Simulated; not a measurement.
# Cs3I2: from a guess to a relaxed structure, part 2 of 2

Where does this trial cell of Cs3I2 go when cell and atoms are let free?

DFT PBE, scalar-relativistic, plane waves, PAW. The steps go on from the part before.

## 4. Another rough relaxation

The end of the coarse run is made exact in the group found at a tolerance of 0.06 Å and reduced to its primitive cell.

Input file input.yaml:

```yaml
crystal:
  lattice:
    - [4.6851910238, 2.7049962988, 4.7680085929]
    - [-4.6851910238, 2.7049962988, 4.7680085929]
    - [0.0, -5.4099925976, 4.7680085929]
  atoms:
    - { symbol: Cs, position: [0.0, 0.5, 0.0] }
    - { symbol: Cs, position: [0.5, 0.0, 0.0] }
    - { symbol: Cs, position: [0.0, 0.0, 0.5] }
    - { symbol: I, position: [0.6524474634, 0.6524474634, 0.6524474634] }
    - { symbol: I, position: [0.3475525366, 0.3475525366, 0.3475525366] }
basis:
  ecutwfc: 420
kpoints:
  mp_grid: { grid: [3, 3, 3] }
hamiltonian:
  xc: pbe
scf:
  occupations: { method: gaussian, width: 0.1 }
  lower_state_search: "off"
output:
  forces: true
  stress: true
  eigenvalues: true
relax:
  adjacent_minimum: "off"
  f_tol: 0.04
  max_steps: 70
  cell: { stress_tol: 0.4 }
```

Started as:

```
$ dft run input.yaml --threads 1 --pin off --max-ram 2048MiB --backend cpu --events-out ev --progress --plain --runs-dir out
```

What it wrote (excerpt; [...] marks lines left out):

```text
[...]
relax step   2: F+E_penalty+E_count = -32043.33490130 eV  Δ(F+E_penalty+E_count) = -5.228e-9 eV  max|allowed force component| = 1.153e-2 eV/Å  Δτ_max = 0.0000 Å  P = +0.065 GPa  Ω = 362.562 Å³  stress off target by 7.09e-2 GPa  SCF on the basis re-selected at this cell (its energy is not [...]
SCF converged after 3 iterations
Free energy (F): -32043.334901 eV
[...]
E sigma→0 (E₀):  -32043.325012 eV
[...]
    - [4.685191023803682, 2.704996298797874, 4.7680085929]
    - [-4.685191023803682, 2.704996298797874, 4.7680085929]
    - [0.0, -5.409992597595748, 4.7680085929]
  atoms:
    - { symbol: Cs, position: [-2.7755575615628914e-17, 0.5, 0.0] }
    - { symbol: Cs, position: [0.5, -2.7755575615628914e-17, 0.0] }
    - { symbol: Cs, position: [0.0, 0.0, 0.5] }
    - { symbol: I, position: [0.6524474634, 0.6524474634, 0.6524474634] }
    - { symbol: I, position: [0.34755253659999996, 0.34755253659999996, 0.34755253659999996] }
```

Wall time 15 s (1 thread of Intel Xeon Platinum 8259CL at 2.50GHz (Skylake/Cascade Lake), shared host); peak memory 0.61 GiB.

## 5. Relaxation on the finer mesh

The end of the coarse run is made exact in the group found at a tolerance of 0.06 Å and reduced to its primitive cell.

input.yaml: that of step 4 with these lines changed.

```diff
@@ -14,3 +14,3 @@
 kpoints:
-  mp_grid: { grid: [3, 3, 3] }
+  mp_grid: { grid: [6, 6, 6] }
 hamiltonian:
@@ -19,3 +19,2 @@
   occupations: { method: gaussian, width: 0.1 }
-  lower_state_search: "off"
 output:
@@ -24,6 +23,10 @@
   eigenvalues: true
+  write_density: true
+  write_potential: true
+  elf: true
+  volumetric_format: npy
 relax:
   adjacent_minimum: "off"
-  f_tol: 0.04
-  max_steps: 70
-  cell: { stress_tol: 0.4 }
+  f_tol: 0.01
+  max_steps: 80
+  cell: { stress_tol: 0.05 }
```

Started as:

```
$ dft run input.yaml --threads 1 --pin off --max-ram 2048MiB --backend cpu --events-out ev --progress --plain --runs-dir out
```

What it wrote:

```text
Warning: RAYON_NUM_THREADS=1 ignored (pool sized by the plan → 1); use --threads N
Engine: dft, x86_64-unknown-linux-gnu
Pseudopotentials: kind: paw
Pseudopotential: Cs, paw, valence charge 9, recommended cutoff 420 eV (normal), Cs.paw
Pseudopotential: I, paw, valence charge 17, recommended cutoff 420 eV (normal), I.paw
Functional definition: PBE
  parameter kappa = 0.804
  parameter beta = 0.06672455060314922
  exchange = pbe_x(kappa = kappa, mu = beta*pi^2/3)
  correlation = pbe_c(beta = beta)
Crystal: 5 atoms, lattice volume = 362.562 Å³
Basis set: ecut = 420 eV, 7107 PW (Γ), exchange–correlation on 100×100×100 points (8 copies of the dense FFT grid, shifted against one another)
Bands: 37, of which v1, the nominal top of the filled ones, is band 31 counted from 1 (30 counted from 0)
Symmetry: 12 space group operations
Space group: R-3m (ITA 166), of the structure as read, at distance tolerance 7.1e-5 Å
k-points: 32 of 216
Non-local potential: Cs, projectors of the file, l = 0: 3, l = 1: 2, l = 2: 2, l = 3: 2
Non-local potential: I, projectors of the file, l = 0: 2, l = 1: 2, l = 2: 2, l = 3: 2
PAW form: soft (Blöchl's): semilocal exchange-correlation on the pseudo side does not see the compensation charge
PAW one-centre angular grid: Cs, 194 points (default); XC on 64 Gauss nodes
PAW one-centre angular grid: I, 590 points (default); XC on 64 Gauss nodes
Initial density: superposition of atomic densities (neutral atoms: chi_scale 0, normalization atom), corrected by the library's trained network
Initial wavefunctions: pseudopotential atomic-orbital guess
Functional: x = pbe(κ = 0.804, μ = 0.2195149727645171), c = pbe(β = 0.06672455060314922)
SCF iter   1: F=—  HF=-32043.367087 eV  |F-HF|=—  |Δ(HF+E_count)|=         —  Δρ=1.79e-3  dr2=5.55e-2  ethr=1.77e-3  ⟨swp⟩=10.9  Hψ=5868  notcnv=0
preconditioner: auto → LDOS  [metal: Δε(μ)=0.047 eV  Ē_g=9.058 eV  σ=0.100 eV  W_gap=0.26  n_scr=50 (ndim 8)  ℏωp=10.9 eV  f_vac=0.147  D(μ)=2.27/eV (n_scr^D=6)  β→1.0]
SCF iter   2: F=—  HF=-32043.361065 eV  |F-HF|=—  |Δ(HF+E_count)|=   6.02e-3  Δρ=1.53e-3  dr2=2.25e-2  ethr=9.10e-5  ⟨swp⟩=2.9  Hψ=2835  notcnv=0  defer=54
SCF iter   3: F=—  HF=-32043.359094 eV  |F-HF|=—  |Δ(HF+E_count)|=   1.97e-3  Δρ=1.09e-3  dr2=1.05e-2  ethr=3.69e-5  ⟨swp⟩=2.7  Hψ=2209  notcnv=0  defer=54
SCF iter   4: F=—  HF=-32043.357663 eV  |F-HF|=—  |Δ(HF+E_count)|=   1.43e-3  Δρ=4.22e-4  dr2=2.01e-3  ethr=1.72e-5  ⟨swp⟩=2.0  Hψ=2093  notcnv=0  defer=54
SCF iter   5: F=—  HF=-32043.357482 eV  |F-HF|=—  |Δ(HF+E_count)|=   1.81e-4  Δρ=1.59e-4  dr2=2.31e-4  ethr=3.29e-6  ⟨swp⟩=2.1  Hψ=1684  notcnv=0  defer=54
SCF iter   6: F=—  HF=-32043.357552 eV  |F-HF|=—  |Δ(HF+E_count)|=   6.99e-5  Δρ=5.85e-5  dr2=1.87e-5  ethr=3.79e-7  ⟨swp⟩=2.0  Hψ=2108  notcnv=0  defer=54
SCF iter   7: F=—  HF=-32043.357682 eV  |F-HF|=—  |Δ(HF+E_count)|=   1.30e-4  Δρ=1.48e-5  dr2=9.76e-7  ethr=3.06e-8  ⟨swp⟩=2.0  Hψ=2168  notcnv=0  defer=57
SCF iter   8: F=-32043.357685 eV  HF=-32043.357685 eV  |F-HF|=1.29e-7  |Δ(HF+E_count)|=   2.78e-6  Δρ=4.34e-6  dr2=8.76e-8  ethr=1.64e-10  ⟨swp⟩=18.7  Hψ=9968  notcnv=0
SCF 1 converged in 8 iterations: F = -32043.357685 eV  dr2 = 8.76e-8
relax step   1: F+E_penalty+E_count = -32043.35768505 eV  Δ(F+E_penalty+E_count) = +0.000e0 eV  max|allowed force component| = 1.265e-2 eV/Å  Δτ_max = 0.0000 Å  P = +0.051 GPa  Ω = 362.562 Å³  (8 SCF iters, dr2 threshold 1.00e-7 eV, accepted)
Crystal: 5 atoms, lattice volume = 363.451 Å³
Basis set: ecut = 420 eV, 7137 PW (Γ), exchange–correlation on 100×100×100 points (8 copies of the dense FFT grid, shifted against one another)
Initial density: handed on by an earlier stage of this run
Initial wavefunctions: those handed on with the density
iter 1 solved again at ethr=1.36e-7 eV; its pass at ethr=3.10e-3 eV (dr2=8.29e-5 eV) is discarded
SCF iter   1: F=—  HF=-32043.357907 eV  |F-HF|=—  |Δ(HF+E_count)|=         —  Δρ=7.61e-5  dr2=8.40e-5  ethr=1.36e-7  ⟨swp⟩=3.2  Hψ=6343  notcnv=0
preconditioner: auto → LDOS  [metal: Δε(μ)=0.053 eV  Ē_g=9.080 eV  σ=0.100 eV  W_gap=0.29  n_scr=50 (ndim 8)  ℏωp=10.8 eV  f_vac=0.170  D(μ)=2.27/eV (n_scr^D=6)  β→1.0]
SCF iter   2: F=—  HF=-32043.357906 eV  |F-HF|=—  |Δ(HF+E_count)|=   7.40e-7  Δρ=7.87e-5  dr2=6.24e-5  ethr=1.36e-7  ⟨swp⟩=3.0  Hψ=2972  notcnv=0
SCF iter   3: F=—  HF=-32043.357886 eV  |F-HF|=—  |Δ(HF+E_count)|=   1.98e-5  Δρ=1.68e-5  dr2=2.51e-6  ethr=1.02e-7  ⟨swp⟩=2.8  Hψ=2213  notcnv=0
SCF iter   4: F=—  HF=-32043.357993 eV  |F-HF|=—  |Δ(HF+E_count)|=   1.06e-4  Δρ=6.67e-6  dr2=4.21e-7  ethr=4.12e-9  ⟨swp⟩=2.0  Hψ=2163  notcnv=0
SCF iter   5: F=—  HF=-32043.357993 eV  |F-HF|=—  |Δ(HF+E_count)|=   3.26e-9  Δρ=2.56e-6  dr2=8.37e-8  ethr=6.90e-10  ⟨swp⟩=2.0  Hψ=2168  notcnv=0
SCF iter   6: F=—  HF=-32043.357993 eV  |F-HF|=—  |Δ(HF+E_count)|=   1.90e-8  Δρ=1.19e-6  dr2=1.33e-8  ethr=1.37e-10  ⟨swp⟩=2.0  Hψ=1748  notcnv=0
SCF iter   7: F=-32043.357993 eV  HF=-32043.357993 eV  |F-HF|=5.97e-10  |Δ(HF+E_count)|=   5.52e-9  Δρ=4.36e-7  dr2=1.01e-9  ethr=1.66e-11  ⟨swp⟩=10.6  Hψ=7793  notcnv=0
SCF 2 converged in 7 iterations: F = -32043.357993 eV  dr2 = 1.01e-9
relax step   2: F+E_penalty+E_count = -32043.35799287 eV  Δ(F+E_penalty+E_count) = -3.078e-4 eV  max|allowed force component| = 6.518e-3 eV/Å  Δτ_max = 0.0001 Å  P = +0.040 GPa  Ω = 363.451 Å³  energy of the carried Pulay correction = -1.962e-5 eV  (7 SCF iters, dr2 threshold 1.01e-8 eV, accepted)
Crystal: 5 atoms, lattice volume = 367.969 Å³
Basis set: ecut = 420 eV, 7191 PW (Γ), exchange–correlation on 100×100×100 points (8 copies of the dense FFT grid, shifted against one another)
iter 1 solved again at ethr=4.28e-6 eV; its pass at ethr=3.10e-3 eV (dr2=2.61e-3 eV) is discarded
SCF iter   1: F=—  HF=-32043.359558 eV  |F-HF|=—  |Δ(HF+E_count)|=         —  Δρ=4.74e-4  dr2=2.87e-3  ethr=4.28e-6  ⟨swp⟩=2.9  Hψ=6809  notcnv=0
preconditioner: auto → LDOS  [metal: Δε(μ)=0.050 eV  Ē_g=9.078 eV  σ=0.100 eV  W_gap=0.27  n_scr=50 (ndim 8)  ℏωp=10.8 eV  f_vac=0.178  D(μ)=2.32/eV (n_scr^D=6)  β→1.0]
SCF iter   2: F=—  HF=-32043.359735 eV  |F-HF|=—  |Δ(HF+E_count)|=   1.77e-4  Δρ=6.22e-4  dr2=3.45e-3  ethr=4.28e-6  ⟨swp⟩=3.0  Hψ=2356  notcnv=0
SCF iter   3: F=—  HF=-32043.358618 eV  |F-HF|=—  |Δ(HF+E_count)|=   1.12e-3  Δρ=9.20e-5  dr2=8.15e-5  ethr=4.28e-6  ⟨swp⟩=2.0  Hψ=2146  notcnv=0
SCF iter   4: F=—  HF=-32043.358617 eV  |F-HF|=—  |Δ(HF+E_count)|=   6.07e-7  Δρ=3.76e-5  dr2=1.18e-5  ethr=1.34e-7  ⟨swp⟩=2.0  Hψ=2164  notcnv=0
SCF iter   5: F=—  HF=-32043.358616 eV  |F-HF|=—  |Δ(HF+E_count)|=   1.40e-6  Δρ=1.36e-5  dr2=2.33e-6  ethr=1.94e-8  ⟨swp⟩=2.0  Hψ=2166  notcnv=0
SCF iter   6: F=—  HF=-32043.358725 eV  |F-HF|=—  |Δ(HF+E_count)|=   1.09e-4  Δρ=6.01e-6  dr2=3.13e-7  ethr=3.82e-9  ⟨swp⟩=2.0  Hψ=1748  notcnv=0
SCF iter   7: F=—  HF=-32043.358725 eV  |F-HF|=—  |Δ(HF+E_count)|=   1.25e-7  Δρ=1.86e-6  dr2=2.26e-8  ethr=5.13e-10  ⟨swp⟩=2.0  Hψ=2167  notcnv=0
SCF iter   8: F=-32043.358725 eV  HF=-32043.358725 eV  |F-HF|=1.64e-9  |Δ(HF+E_count)|=   1.58e-8  Δρ=6.15e-7  dr2=1.99e-9  ethr=1.08e-11  ⟨swp⟩=12.8  Hψ=8349  notcnv=0
SCF 3 converged in 8 iterations: F = -32043.358725 eV  dr2 = 1.99e-9
relax step   3: F+E_penalty+E_count = -32043.35872509 eV  Δ(F+E_penalty+E_count) = -7.322e-4 eV  max|allowed force component| = 1.474e-2 eV/Å  Δτ_max = 0.0048 Å  P = -0.003 GPa  Ω = 367.969 Å³  energy of the carried Pulay correction = -1.186e-4 eV  (8 SCF iters, dr2 threshold 6.60e-9 eV, accepted)
[... 12 lines left out ...]
relax step   4: F+E_penalty+E_count = -32043.35886707 eV  Δ(F+E_penalty+E_count) = -1.420e-4 eV  max|allowed force component| = 1.325e-2 eV/Å  Δτ_max = 0.0063 Å  P = -0.005 GPa  Ω = 369.380 Å³  energy of the carried Pulay correction = -1.493e-4 eV  (7 SCF iters, dr2 threshold 1.36e-8 eV, accepted)
[... 13 lines left out ...]
relax step   5: F+E_penalty+E_count = -32043.35899415 eV  Δ(F+E_penalty+E_count) = -1.271e-4 eV  max|allowed force component| = 3.791e-3 eV/Å  Δτ_max = 0.0132 Å  P = +0.001 GPa  Ω = 371.366 Å³  energy of the carried Pulay correction = -1.922e-4 eV  (8 SCF iters, dr2 threshold 1.10e-8 eV, accepted)
Initial wavefunctions: pseudopotential atomic-orbital guess (no wavefunctions were taken with the density)
iter 1 solved again at ethr=9.44e-8 eV; its pass at ethr=3.10e-3 eV (dr2=5.76e-5 eV) is discarded
SCF iter   1: F=—  HF=-32043.333717 eV  |F-HF|=—  |Δ(HF+E_count)|=         —  Δρ=2.48e-4  dr2=2.54e-5  ethr=9.44e-8  ⟨swp⟩=6.9  Hψ=10048  notcnv=0
preconditioner: auto → LDOS  [metal: Δε(μ)=0.042 eV  Ē_g=9.071 eV  σ=0.100 eV  W_gap=0.23  n_scr=50 (ndim 8)  ℏωp=10.7 eV  f_vac=0.185  D(μ)=2.36/eV (n_scr^D=6)  β→1.0]
SCF iter   2: F=—  HF=-32043.359066 eV  |F-HF|=—  |Δ(HF+E_count)|=   2.53e-2  Δρ=4.46e-5  dr2=2.41e-5  ethr=4.16e-8  ⟨swp⟩=3.1  Hψ=2026  notcnv=0
SCF iter   3: F=—  HF=-32043.358814 eV  |F-HF|=—  |Δ(HF+E_count)|=   2.52e-4  Δρ=2.90e-5  dr2=2.44e-6  ethr=3.95e-8  ⟨swp⟩=2.0  Hψ=1746  notcnv=0
SCF iter   4: F=—  HF=-32043.359156 eV  |F-HF|=—  |Δ(HF+E_count)|=   3.42e-4  Δρ=1.13e-5  dr2=1.07e-6  ethr=4.00e-9  ⟨swp⟩=2.0  Hψ=2162  notcnv=0
SCF iter   5: F=—  HF=-32043.359174 eV  |F-HF|=—  |Δ(HF+E_count)|=   1.77e-5  Δρ=5.45e-6  dr2=2.76e-7  ethr=1.75e-9  ⟨swp⟩=3.0  Hψ=1844  notcnv=0
SCF iter   6: F=—  HF=-32043.359175 eV  |F-HF|=—  |Δ(HF+E_count)|=   8.54e-7  Δρ=3.06e-6  dr2=1.05e-7  ethr=4.53e-10  ⟨swp⟩=2.0  Hψ=2160  notcnv=0
SCF iter   7: F=—  HF=-32043.359175 eV  |F-HF|=—  |Δ(HF+E_count)|=   8.62e-8  Δρ=1.58e-6  dr2=2.80e-8  ethr=1.72e-10  ⟨swp⟩=2.6  Hψ=2040  notcnv=0
SCF iter   8: F=—  HF=-32043.359175 eV  |F-HF|=—  |Δ(HF+E_count)|=   1.43e-7  Δρ=4.48e-7  dr2=2.20e-9  ethr=4.60e-11  ⟨swp⟩=2.0  Hψ=1752  notcnv=0
SCF iter   9: F=—  HF=-32043.359175 eV  |F-HF|=—  |Δ(HF+E_count)|=   2.50e-9  Δρ=1.92e-7  dr2=4.95e-10  ethr=3.61e-12  ⟨swp⟩=2.0  Hψ=1400  notcnv=0
SCF iter  10: F=-32043.359175 eV  HF=-32043.359175 eV  |F-HF|=7.28e-12  |Δ(HF+E_count)|=  3.71e-10  Δρ=5.41e-8  dr2=1.08e-11  ethr=1.00e-12  ⟨swp⟩=7.3  Hψ=7083  notcnv=0
SCF 6 converged in 10 iterations: F = -32043.359175 eV  dr2 = 1.08e-11
relax step   6: F+E_penalty+E_count = -32043.35917496 eV  Δ(F+E_penalty+E_count) = -1.808e-4 eV  max|allowed force component| = 3.808e-3 eV/Å  Δτ_max = 0.0000 Å  P = +0.001 GPa  Ω = 371.366 Å³  stress off target by 8.15e-3 GPa  SCF on the basis re-selected at this cell (its energy is not comparable with the rows above)  (10 SCF iters)
basis re-selected at this cell: Δ(F+E_penalty+E_count) = -1.808e-4 eV, ΔP = -0.000 GPa vs the last step (what re-selecting the basis moved, of the pressure what is left beyond the Pulay correction that the steps carried, after the strain that the cell walked since its last selection, with what the two solves' SCF thresholds leave and, on support functions, any second-order correction that the steps lacked; it is no measure of the basis error at this ecutwfc). This SCF's stress stands 8.15e-3 GPa from its target on what of the cell is left free (relax.cell.stress_tol is 5.00e-2 GPa) and its largest allowed force component is 3.81e-3 eV/Å (relax.f_tol is 1.00e-2 eV/Å): within both
SCF converged after 10 iterations
Free energy (F): -32043.359175 eV
Harris-Foulkes:  -32043.359175 eV  (|F-HF|=7.28e-12)
Internal energy: -32043.347362 eV  (E = F + TS)
E sigma→0 (E₀):  -32043.353269 eV
Entropy (-TS):   -0.011813 eV (-2.363 meV/atom)
Fermi energy:    3.878705 eV
--- Per-component energies (eV) ---
  E_band       = -1100.408151
  E_kinetic    = 802.629488
  E_local      = -6535.946442  (includes V_loc(G=0)·N_el)
  E_nonlocal   = -90.262714
  E_hartree    = 3127.723138
  E_xc         = -777.894685
  E_vxc        = -634.862544  (∫ρ·V_xc dr)
  E_paw        = -24833.805408  (= ΣΔE_a)
  E_vpaw       = -897.412362  (= ΣTr[D̂ρ^β])
  E_aug_tail   = -0.000011  (compensation charges beyond the density's cutoff)
  E_ewald      = -3735.790727
  E_smearing   = -0.011813  (= −TS)
  E_closure    = 0.000000  (closes the sum)
  Σ components = -32043.359175   (vs F -32043.359175, Δ=0.00e0)
--- Forces (eV/Å), atoms counted from 1 ---
  atom   1  Cs    -0.00000000     0.00000000     0.00000000
  atom   2  Cs     0.00000000     0.00000000    -0.00000000
  atom   3  Cs    -0.00000000     0.00000000    -0.00000000
  atom   4  I      0.00000000     0.00000000     0.00380772
  atom   5  I     -0.00000000    -0.00000000    -0.00380772
  max |Σ_I F_I| component: 8.67e-19 eV/Å
--- Stress (GPa, compression-positive) ---
       -0.003322       0.000000      -0.000000
        0.000000      -0.003322       0.000000
       -0.000000       0.000000       0.008155
  P = ⅓ Tr σ = 0.0005 GPa (0.005 kbar)
--- Band table (eV; the first three rows and the last of 32) ---
  k-point 0: bands = ["-41.6945", "-41.6945", "-41.6945", "-41.6945", "-41.6930", "-41.6930", "-41.6930", "-41.6930", "-41.6915", "-41.6913", "-19.8877", "-19.8642", "-19.8642", "-9.3230", "-9.3187", "-6.8545", "-6.8200", "-6.8200", "-6.6764", "-6.6764", "-6.6634", "-6.5654", "-6.5654", "-6.5591", "0.1380", "0.3680", "0.3680", "0.7511", "0.7511", "1.0732", "3.0242", "4.9577", "5.3649", "5.3649", "5.5867", "6.2735", "6.2735"]
  k-point 1: bands = ["-41.6945", "-41.6945", "-41.6945", "-41.6945", "-41.6930", "-41.6930", "-41.6930", "-41.6930", "-41.6915", "-41.6913", "-19.8863", "-19.8656", "-19.8642", "-9.3438", "-9.2978", "-6.8459", "-6.8149", "-6.8090", "-6.6790", "-6.6759", "-6.6699", "-6.5785", "-6.5692", "-6.5635", "0.1739", "0.3781", "0.3992", "0.7225", "0.7293", "1.0202", "3.1667", "5.0287", "5.4276", "5.4462", "5.6551", "6.1553", "6.2597"]
  k-point 2: bands = ["-41.6945", "-41.6945", "-41.6945", "-41.6945", "-41.6930", "-41.6930", "-41.6930", "-41.6930", "-41.6915", "-41.6913", "-19.8828", "-19.8692", "-19.8642", "-9.3605", "-9.2809", "-6.8402", "-6.7823", "-6.7789", "-6.6997", "-6.6859", "-6.6764", "-6.6026", "-6.5758", "-6.5742", "0.2604", "0.3838", "0.4788", "0.6693", "0.6818", "0.9092", "3.5078", "5.0224", "5.5986", "5.6840", "5.7078", "5.9953", "6.0921"]
  k-point 31: bands = ["-41.6945", "-41.6945", "-41.6945", "-41.6945", "-41.6930", "-41.6930", "-41.6930", "-41.6930", "-41.6915", "-41.6913", "-19.8839", "-19.8660", "-19.8660", "-9.3523", "-9.2976", "-6.9140", "-6.8226", "-6.8226", "-6.6458", "-6.6458", "-6.6453", "-6.5944", "-6.5563", "-6.5563", "0.0490", "0.5235", "0.5235", "0.6169", "0.6169", "1.0960", "4.7984", "4.8270", "4.8270", "4.9188", "5.6400", "6.0688", "6.0688"]
--- Relaxed structure (5 steps of the walk, 5 accepted, 1 SCFs on fresh bases) ---
  F+E_penalty+E_count = -32043.35917496 eV   max|allowed force component| = 3.808e-3 eV/Å   (the final SCF, on the basis selected at the relaxed cell)
  cell:  # Å, volume = 371.3659 Å³
    - [4.74764191931143, 2.7410523401304054, 4.756149540959603]
    - [-4.74764191931143, 2.7410523401304054, 4.756149540959603]
    - [3.826254426048886e-18, -5.482104680260811, 4.756149540959603]
  atoms:
    - { symbol: Cs, position: [-2.7755575615628914e-17, 0.5, 0.0] }
    - { symbol: Cs, position: [0.5, -2.7755575615628914e-17, 0.0] }
    - { symbol: Cs, position: [0.0, 0.0, 0.5] }
    - { symbol: I, position: [0.6541418297141052, 0.6541418297141052, 0.6541418297141052] }
    - { symbol: I, position: [0.3458581702858949, 0.3458581702858949, 0.3458581702858949] }
```

Run time: 3.4 min. Hardware: 1 thread of Intel Xeon Platinum 8259CL at 2.50GHz (Skylake/Cascade Lake), shared host; peak memory 0.79 GiB.

Step by step:

```csv
step,energy from step 1 (eV/cell),largest force component (eV/Å),pressure (GPa),volume (Å³)
1,0.0000,0.0126,0.05,362.56
2,-0.0003,0.0065,0.04,363.45
3,-0.0010,0.0147,0.00,367.97
4,-0.0012,0.0132,0.00,369.38
5,-0.0013,0.0038,0.00,371.37
6,-0.0015,0.0038,0.00,371.37
```

Step 1 is the start. Step 6 repeats the geometry before it on a plane-wave basis chosen anew for that cell, so its energy need not be comparable with the rows above.

Lengths and angles in the start's conventional setting:

|  | before | after | change |
| --- | --- | --- | --- |
| a (Å) | 9.370 | 9.495 | +1.3 % |
| b (Å) | 9.370 | 9.495 | +1.3 % |
| c (Å) | 14.304 | 14.268 | -0.2 % |
| volume (Å³/atom) | 72.51 | 74.27 | +2.4 % |
| shortest distance (Å) | 3.743 | 3.748 | +0.1 % |
| space group (0.01 Å) | R-3m | R-3m | same |

The run keeps the 12 symmetry operations of the start, so it could not have lowered the symmetry.

The maps below are laid out on this run's own conventional cell (a, b, c = 9.495, 9.495, 14.268 Å).

Density in a lattice plane of the grid's cell (edges 9.50 and 14.27 Å, at 0.000 of the third edge), which holds Cs and I.

Ten even steps from ' ' (-0.01 e/Å³) to '@' (18.28 e/Å³):
```
                                
                                
                                
                                
                                
..                              
@@::                          ::
                                
                                
                                
                                
                                
@@::                          ::
..                              
                                
                                
                                
                                
                                
                                
```
Columns run along the first of these edges and rows up along the second, over one cell in 16 and 20 even steps from the bottom left corner. Atoms in the plane (fractional): Cs at (0.50, 0.50), I at (0.00, 0.65), I at (0.00, 0.35).

ELF in the same plane.

Ten even steps from ' ' (0.00) to '@' (0.96):
```
@@##::                      ::##
--..  ..--::          ::--..  ..
      ++##**::      ::**##++    
::..  --**++..      ..++**--  ..
%%##--                      --##
==**%%==                  ==%%**
**==##**..              ..**##==
**##%%++    ..==**==..    ++%%##
##**==..    ##@@%%@@##    ..==**
          ::%%##  ##%%::        
##**==..    ##@@%%@@##    ..==**
**##%%++    ..==**==..    ++%%##
**==##**..              ..**##==
==**%%==                  ==%%**
%%##--                      --##
::..  --**++..      ..++**--  ..
      ++##**::      ::**##++    
--..  ..--::          ::--..  ..
@@##::                      ::##
@@@@##::                  ::##@@
```
Columns run along the first of these edges and rows up along the second, over one cell in 16 and 20 even steps from the bottom left corner. Atoms in the plane (fractional): Cs at (0.50, 0.50), I at (0.00, 0.65), I at (0.00, 0.35).

Both are smooth fields of the valence electrons: close to the nuclei they are not physical.


## 6. Summary of results

This closing draws on all 2 parts. Changes of volume or cell count from the first structure of part 1.

| quantity | value |
| --- | --- |
| symmetry at the end (tolerance 0.05 Å) | space group R-3m (No. 166) |
| conventional cell | a = 9.495 Å, b = 9.495 Å, c = 14.268 Å, α = 90.00°, β = 90.00°, γ = 120.00° |
| volume | 74.27 Å³/atom |
| energy over the elements | -1.05 eV/atom |
| gap on the mesh | none (metal) |

What this shows: The space group R-3m (No. 166) is kept, and the volume per atom shrinks by 15.4 % from the first guess. It lies below the elements, which doesn't yet make it stable: competing phases were not computed in this session. No finished test with a distortion of lower symmetry is shown, so the end may be a saddle point. Spin-orbit coupling is left out for I. The final runs have no spin polarisation, so no magnetic state was tried and one may lie lower.
